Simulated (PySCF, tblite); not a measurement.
**C2H8GeO3Si2: geometry, infrared bands and NMR shifts**

Aim: predict the infrared bands and NMR shifts of C2H8GeO3Si2 (`O=C1[SiH2]O[SiH2][C@@H]1[O][GeH3]`).

The runs use tblite 0.8.0 and PySCF 2.14.0, with density-fitted response routines of our own; the level of theory stands in each step. All values are computed, except where a source is named. Atoms are numbered from 0 throughout.

## 1. Starting geometry

16 atoms, charge 0, multiplicity 1; geometry from: force field or distance geometry start.

Bonds of the start (Å): O0–C1 1.25, C1–Si2 1.83, Si2–O3 1.71, O3–Si4 1.73, Si4–C5 1.84, C5–O6 1.38, O6–Ge7 1.81, C5–C1 1.48, Si2–H8 1.48, Si2–H9 1.47, Si4–H10 1.47, Si4–H11 1.47, C5–H12 1.14, Ge7–H13 1.55, Ge7–H14 1.54, Ge7–H15 1.52.

## 2. Optimising the geometry with GFN2-xTB

What the job is given:

```
{"job": {"kind": "relax", "xc": "GFN2-xTB", "basis": "xTB"}, "charge": 0, "multiplicity": 1}
O     -0.627700    -1.887400     1.414700
C     -0.877400    -0.875000     0.732200
Si    -2.481600    -0.341000     0.043200
O     -2.291000     1.299000    -0.417500
Si    -0.641700     1.672600    -0.067800
C      0.188400     0.091800     0.382000
O      0.958900    -0.446400    -0.623300
Ge     2.619100    -0.661300     0.060100
H     -2.724400    -1.185300    -1.142600
H     -3.487400    -0.536000     1.095300
H     -0.089400     2.270500    -1.286600
H     -0.609100     2.628700     1.042800
H      0.843300     0.222300     1.299800
H      3.064300     0.591300     0.862500
H      2.543300    -1.930000     0.935400
H      3.604800    -0.904800    -1.074100
```

The run is started by

```bash
$ OMP_NUM_THREADS=1 python probes_run.py task.json out
```

One launch serves the whole session: the jobs run in the order shown.

Standard output:

```text
step      E/eV     max force
  0    -707.24949    3.896
  1    -707.57985    4.535
  2    -707.78992    0.914
  3    -707.85640    0.727
  4    -707.97643    0.724
  5    -708.01963    0.787
  6    -708.05646    0.458
  7    -708.07459    0.296
  8    -708.08995    0.372
  9    -708.10545    0.361
 10    -708.12202    0.346
 11    -708.13519    0.292
 12    -708.14828    0.303
 13    -708.16135    0.311
 14    -708.17175    0.275
 15    -708.17838    0.219
 16    -708.18349    0.208
 17    -708.18992    0.286
 18    -708.19862    0.362
 19    -708.20719    0.322
 20    -708.21368    0.177
 21    -708.21906    0.188
 22    -708.22482    0.258
 23    -708.23270    0.371
 24    -708.24269    0.379
 25    -708.25204    0.272
 26    -708.25803    0.196
 27    -708.26201    0.154
 28    -708.26481    0.144
 29    -708.26680    0.143
 30    -708.26908    0.134
 31    -708.27200    0.175
 32    -708.27559    0.225
 33    -708.27924    0.201
 34    -708.28282    0.149
 35    -708.28599    0.189
 36    -708.28996    0.180
 37    -708.29479    0.267
 38    -708.30278    0.280
 39    -708.31207    0.302
 40    -708.32728    0.453
 41    -708.23207    1.982
 42    -708.34434    0.384
 43    -708.35169    0.305
 44    -708.37631    0.334
 45    -708.38532    0.342
 46    -708.39717    0.365
 47    -708.40815    0.342
 48    -708.42293    0.452
 49    -708.43927    0.385
 50    -708.45657    0.817
 51    -708.47904    0.496
 52    -708.50732    0.401
 53    -708.55070    0.511
 54    -708.58362    0.673
 55    -708.62158    0.552
 56    -708.59114    1.808
 57    -708.66349    0.525
 58    -708.67127    0.212
 59    -708.67931    0.200
 60    -708.68542    0.252
 61    -708.69157    0.279
 62    -708.69912    0.231
 63    -708.70743    0.196
 64    -708.71502    0.192
 65    -708.72178    0.216
 66    -708.72891    0.236
 67    -708.73747    0.342
 68    -708.74595    0.316
 69    -708.75129    0.184
 70    -708.75354    0.115
 71    -708.75494    0.117
 72    -708.75636    0.134
 73    -708.75779    0.141
 74    -708.75921    0.099
 75    -708.76036    0.099
 76    -708.76101    0.069
 77    -708.76126    0.032
 78    -708.76137    0.024
 79    -708.76147    0.026
 80    -708.76162    0.040
 81    -708.76179    0.044
 82    -708.76193    0.032
 83    -708.76201    0.017
 84    -708.76206    0.016
 85    -708.76211    0.025
 86    -708.76219    0.036
 87    -708.76230    0.038
 88    -708.76241    0.024
 89    -708.76249    0.025
 90    -708.76256    0.031
 91    -708.76265    0.037
 92    -708.76280    0.050
 93    -708.76300    0.048
 94    -708.76316    0.028
 95    -708.76326    0.021
 96    -708.76335    0.025
 97    -708.76347    0.033
 98    -708.76362    0.033
 99    -708.76373    0.024
100    -708.76379    0.017
101    -708.76384    0.018
102    -708.76392    0.026
103    -708.76400    0.024
104    -708.76406    0.021
105    -708.76410    0.013
106    -708.76413    0.017
107    -708.76418    0.020
108    -708.76423    0.015
109    -708.76426    0.009
```

Along the way: (not every step is listed)

```
step  energy from step 0 (eV)  largest force (eV/Å)
   0                   0.0000                3.8960
   1                  -0.3304                4.5347
   2                  -0.5404                0.9138
   3                  -0.6069                0.7275
   4                  -0.7269                0.7236
   5                  -0.7701                0.7869
   6                  -0.8070                0.4584
   7                  -0.8251                0.2961
   8                  -0.8405                0.3721
  17                  -0.9404                0.2856
  26                  -1.0085                0.1960
  35                  -1.0365                0.1886
  44                  -1.1268                0.3341
  53                  -1.3012                0.5113
  62                  -1.4496                0.2312
  71                  -1.5054                0.1174
  80                  -1.5121                0.0400
  89                  -1.5130                0.0248
  98                  -1.5141                0.0329
 104                  -1.5146                0.0209
 105                  -1.5146                0.0127
 106                  -1.5146                0.0167
 107                  -1.5147                0.0199
 108                  -1.5147                0.0149
 109                  -1.5148                0.0087
```

Distances of close pairs at the start and the end, largest changes first:

```csv
bond,before (Å),after (Å),change (Å)
C1–Si2,1.826,1.920,+0.094
Si4–C5,1.841,1.927,+0.086
O3–Si4,1.727,1.646,-0.081
Si2–O3,1.714,1.644,-0.070
Ge7–H13,1.553,1.507,-0.046
Ge7–H14,1.543,1.502,-0.041
C5–H12,1.135,1.103,-0.032
O0–C1,1.246,1.215,-0.031
```

The end geometry stands in the next job.

## 3. Infrared spectrum with GFN2-xTB

What the job is given:

```
{"job": {"kind": "ir", "xc": "GFN2-xTB", "basis": "xTB"}, "charge": 0, "multiplicity": 1}
O      0.162938    -1.773745     0.056064
C     -0.513013    -0.818245     0.383134
Si    -2.382843    -0.524346     0.063961
O     -2.200989     1.074242    -0.273732
Si    -0.727865     1.804684    -0.196494
C      0.143823     0.444764     0.853970
O      1.526696     0.406569     0.853679
Ge     2.564498    -0.902197     0.235970
H     -2.852542    -1.181155    -1.144264
H     -3.211821    -0.636783     1.255180
H     -0.174315     1.903892    -1.538776
H     -0.937033     3.048447     0.525523
H     -0.216640     0.607570     1.884034
H      3.843453    -0.134064     0.449202
H      2.585197    -2.144096     1.080839
H      2.382857    -1.166593    -1.232218
```

Standard output:

```text
mode    cm-1     km/mol
  1      48.5      0.68
  2      78.2      0.04
  3     131.6     15.16
  4     142.4     15.28
  5     224.0      5.18
  6     229.4      5.45
  7     292.8      1.38
  8     338.9      4.28
  9     355.4     18.29
 10     408.7     20.70
 11     448.6     28.45
 12     476.4     14.13
 13     508.6     96.88
 14     543.9     24.56
 15     556.2     38.99
 16     560.7     53.18
 17     578.9    166.11
 18     618.9      9.61
 19     623.3     54.92
 20     632.6    129.75
 21     690.8     14.26
 22     739.9    621.83
 23     759.4    396.59
 24     769.0    127.62
 25     788.5    125.10
 26     813.5    186.61
 27     868.1    168.41
 28     871.5      7.67
 29     903.2    134.59
 30     990.1    239.20
 31    1017.5     75.31
 32    1140.6     94.38
 33    1242.5      3.55
 34    1688.6    296.87
 35    1900.2     71.86
 36    1975.9    508.96
 37    1982.6    524.21
 38    2324.2     98.46
 39    2333.5    407.48
 40    2349.2    174.44
 41    2354.0    308.81
 42    2796.4     59.44
```

The strongest bands and the atoms that carry them (share of the mass-weighted mode):

```
cm⁻¹  km/mol                                 atoms
 740   621.8            H8 23 %, H9 22 %, H11 10 %
 759   396.6  H10 32 %, H11 28 %, H8 16 %, H9 15 %
 990   239.2                      C1 51 %, C5 24 %
1689   296.9                      C1 60 %, O0 39 %
1976   509.0                    H13 78 %, H14 13 %
1983   524.2                    H15 50 %, H14 47 %
2334   407.5                     H10 79 %, H9 13 %
2354   308.8                              H11 87 %
```

## 4. Nuclear shieldings: PBE0/pcSseg-1

Same as in step 3 but for these lines:

```diff
@@ -1,2 +1,2 @@
-{"job": {"kind": "ir", "xc": "GFN2-xTB", "basis": "xTB"}, "charge": 0, "multiplicity": 1}
+{"job": {"kind": "nmr", "xc": "PBE0", "basis": "pcSseg-1"}, "charge": 0, "multiplicity": 1}
 O      0.162938    -1.773745     0.056064
```

Method: GIAO PBE0/pcSseg-1 NMR shielding, non-relativistic, gas phase.

Standard output:

```text
coarse grid: 65920 points
cycle   1  E = -2961.3225531033  dE =  6.476e-01  |g| = 1.466e+00  |ddm| = 3.925e+00
cycle   2  E = -2960.5722429625  dE =  7.503e-01  |g| = 2.446e+00  |ddm| = 2.869e+00
cycle   3  E = -2961.5958311187  dE = -1.024e+00  |g| = 3.910e-01  |ddm| = 2.227e+00
cycle   4  E = -2961.6180061582  dE = -2.218e-02  |g| = 1.518e-01  |ddm| = 3.210e-01
cycle   5  E = -2961.6212454885  dE = -3.239e-03  |g| = 6.036e-02  |ddm| = 1.494e-01
cycle   6  E = -2961.6218612781  dE = -6.158e-04  |g| = 8.148e-03  |ddm| = 4.961e-02
cycle   7  E = -2961.6218705109  dE = -9.233e-06  |g| = 2.090e-03  |ddm| = 7.569e-03
final grid: 135912 points
cycle   8  E = -2961.6218666956  dE =  1.389e-06  |g| = 3.534e-03  |ddm| = 4.890e-03
cycle   9  E = -2961.6218611506  dE =  5.545e-06  |g| = 6.570e-03  |ddm| = 7.063e-03
cycle  10  E = -2961.6218689278  dE = -7.777e-06  |g| = 5.922e-04  |ddm| = 4.608e-03
cycle  11  E = -2961.6218689910  dE = -6.318e-08  |g| = 9.791e-05  |ddm| = 4.679e-04
cycle  12  E = -2961.6218689927  dE = -1.728e-09  |g| = 1.924e-05  |ddm| = 8.873e-05
cycle  13  E = -2961.6218689928  dE = -9.095e-11  |g| = 5.705e-06  |ddm| = 2.363e-05
converged SCF energy = -2961.6218689928

GIAO shielding tensors (ppm)
atom      isotropic    diamagn.    paramagn.     s11        s22        s33       span
  0 O     -399.286     402.842    -802.128  -1168.193   -435.095    405.430   1573.623
  1 C      -67.227     258.545    -325.771   -176.054   -114.104     88.478    264.532
  2 Si     388.644     880.731    -492.087    321.130    387.506    457.295    136.165
  3 O      314.240     399.377     -85.137    245.827    335.752    361.141    115.315
  4 Si     366.216     879.967    -513.751    326.442    368.433    403.773     77.332
  5 C      101.032     254.037    -153.005     51.795    111.050    140.252     88.458
  6 O      351.529     401.701     -50.171    288.355    368.921    397.312    108.957
  7 Ge    1398.488    2754.758   -1356.269   1269.129   1303.839   1622.497    353.368
  8 H       26.874      29.060      -2.186     23.739     24.701     32.181      8.441
  9 H       26.433      28.837      -2.405     23.065     24.821     31.412      8.347
 10 H       26.592      30.174      -3.582     23.726     25.037     31.013      7.288
 11 H       26.310      28.895      -2.585     22.990     24.724     31.215      8.225
 12 H       26.378      31.595      -5.218     21.259     27.087     30.787      9.528
 13 H       27.011      28.797      -1.785     19.546     23.180     38.308     18.761
 14 H       25.996      28.971      -2.975     19.991     21.565     36.432     16.441
 15 H       26.305      29.785      -3.480     20.279     22.375     36.262     15.983
```

Run time: 33 s. Hardware: 1 thread of Intel Xeon 6975P-C, shared host; peak memory 1.1 GiB.

Shifts follow as δ = σ(reference) − σ, with reference shieldings (ppm) from runs at the same level and on the same kind of geometry: 1H TMS 31.72, 13C TMS 186.9, 29Si TMS 349.2, 17O H2O 336.1, 73Ge GeMe4 1331. The references are single molecules in the gas phase, so shifts against H2O, NH3, PH3, H3PO4 or CFCl3 are not on the usual liquid scales and can be off by tens of ppm. Atoms listed in one row are averaged.

```csv
atoms,environment,σ (ppm),δ (ppm)
C1,carbonyl carbon,-67.2,254.2
C5,"sp3 CH bonded to O and Si, α to a carbonyl",101.0,85.9
H11,"hydrogen on a silicon bonded to C, O, in a 5-membered ring",26.31,5.41
H12,"hydrogen on an sp3 CH bonded to O and Si, α to a carbonyl",26.38,5.34
H9,"hydrogen on a silicon bonded to C, O, in a 5-membered ring",26.43,5.28
"H13, H14, H15",hydrogen on a germanium bonded to O,26.44,5.28
H10,"hydrogen on a silicon bonded to C, O, in a 5-membered ring",26.59,5.13
H8,"hydrogen on a silicon bonded to C, O, in a 5-membered ring",26.87,4.84
O0,carbonyl oxygen,-399.3,735.4
O3,"oxygen bonded to 2 Si, in a 5-membered ring",314.2,21.8
O6,"oxygen bonded to C, Ge",351.5,-15.5
Si4,"silicon bonded to C, O, 2 H, in a 5-membered ring",366.2,-17.1
Si2,"silicon bonded to C, O, 2 H, in a 5-membered ring",388.6,-39.5
Ge7,"germanium bonded to O, 3 H",1398,-68
```

Charges from the same density, by scheme (e):

```
atoms  Mulliken    IAO  Hirshfeld  ESP fit
   O0     -0.39  -0.38      -0.18    -0.42
   C1     -0.02   0.09       0.06     0.28
  Si2      0.85   0.96       0.42     0.47
   O3     -0.74  -0.90      -0.32    -0.46
  Si4      0.89   1.02       0.43     0.46
   C5     -0.11  -0.23      -0.06     0.18
   O6     -0.71  -0.60      -0.25    -0.47
  Ge7      0.54   0.72       0.35     0.46
```

Mayer bond orders: O0–C1 1.83, C1–Si2 0.81, Si2–O3 0.94, O3–Si4 0.91, Si4–C5 0.81, C5–O6 0.93, O6–Ge7 0.74, C5–C1 0.96.

Ring of atoms C1, Si2, O3, Si4, C5: NICS(0) -0.2, NICS(1) -1.2, NICS(1)zz 1.4 ppm (means of both faces).

The two faces differ (NICS(1)zz 4.0 and -1.1 ppm).

## 5. What came out

| quantity | value |
| --- | --- |
| strongest single infrared mode (GFN2-xTB) | 740 cm⁻¹, 622 km/mol |
| zero-point energy (GFN2-xTB) | 55.9 kcal/mol |
| 13C shifts against TMS (PBE0/pcSseg-1) | 254.2, 85.9 ppm |
| 1H shifts against TMS (PBE0/pcSseg-1, means over atoms taken as alike) | 5.41, 5.34, 5.28, 5.28, 5.13, 4.84 ppm |
| 17O shifts against H2O (PBE0/pcSseg-1) | 735.4, 21.8, -15.5 ppm |
| 29Si shifts against TMS (PBE0/pcSseg-1) | -17.1, -39.5 ppm |
| 73Ge shifts against GeMe4 (PBE0/pcSseg-1) | -68 ppm |

**Reading.** The optimisation took 109 steps and gained 1.515 eV; among the close pairs (by a distance rule), C1–Si2 changed most, from 1.826 to 1.920 Å. All 42 modes are real, so the xTB geometry is a minimum. The strongest single mode, at 740 cm⁻¹, is spread over many atoms; the largest shares are those of H8, H9. GFN2-xTB is a fitted tight-binding method: band positions and strengths are rough. Its intensities can rank the bands wrongly. At PBE0/pcSseg-1: The largest span, 1574 ppm, is at O0, where the paramagnetic term is -802 ppm. Spin-orbit coupling is left out, which matters for shieldings and couplings at and beside the heavy atoms.
